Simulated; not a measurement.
# HgSe: the cost of one run

Program: an electronic-structure code. Level of theory: DFT PBE, scalar-relativistic. These are calculated values, not measurements.

### 1 The structure to begin with

The structure is cubic, space group F-43m (No. 216). The conventional cell has a = 6.072 Å, b = 6.072 Å, c = 6.072 Å, α = 90.00°, β = 90.00°, γ = 90.00°. Hg (site symmetry -43m) is surrounded by 4 Se at 2.63 Å. Se (site symmetry -43m) is surrounded by 4 Hg at 2.63 Å.

Structure file:

```cif
data_structure
_symmetry_space_group_name_H-M 'P 1'
_symmetry_Int_Tables_number 1
_cell_length_a 4.2936
_cell_length_b 4.2936
_cell_length_c 4.2936
_cell_angle_alpha 60.000
_cell_angle_beta 60.000
_cell_angle_gamma 60.000
_cell_volume 55.97
loop_
_atom_site_label
_atom_site_type_symbol
_atom_site_fract_x
_atom_site_fract_y
_atom_site_fract_z
_atom_site_occupancy
Hg1 Hg 0.00000 0.00000 0.00000 1
Se1 Se 0.75000 0.75000 0.75000 1
```

Atoms are numbered in the order of the input: Hg1, Se2.

### 2 The deformed structure

Space group F-43m before, I-4m2 after.

### 3 All-electron LAPW

File input.yaml:

```yaml
crystal:
  lattice:
    - [0.0, 3.036, 3.00564]
    - [3.036, 0.0, 3.00564]
    - [3.036, 3.036, 0.0]
  atoms:
    - { symbol: Hg, position: [0.0, 0.0, 0.0] }
    - { symbol: Se, position: [0.75, 0.75, 0.75] }
kpoints:
  mp_grid: { grid: [8, 8, 8] }
  band_path:
    path:
      - [0.0, 0.0, 0.0]
      - [0.0, 0.5, 0.5]
      - [0.25, 0.75, 0.5]
      - [0.0, 0.5, 0.0]
      - [0.0, 0.0, 0.0]
      - [0.5, 0.5, 0.0]
      - [0.3775380063, 0.6224619937, 0.0]
      - [-0.3775380063, 0.3775380063, 0.0]
      - [0.0, 0.0, 0.0]
    npoints: 5
scf:
  occupations: { method: fermi_dirac, width: 0.01 }
hamiltonian:
  xc: pbe
  pseudopotentials: { kind: all_electron, lapw: { basis_error: 0.0005 } }
output:
  forces: true
  stress: true
  eigenvalues: true
```

Run with:

```console
$ dft run input.yaml --threads 1 --pin off --max-ram 3072MiB --backend cpu --events-out ev --progress --plain --runs-dir out
```

What time and memory should one allow on 1 thread of Intel Xeon 6975P-C (Granite Rapids), shared host?

About 29 s, with a peak of 0.48 GiB.
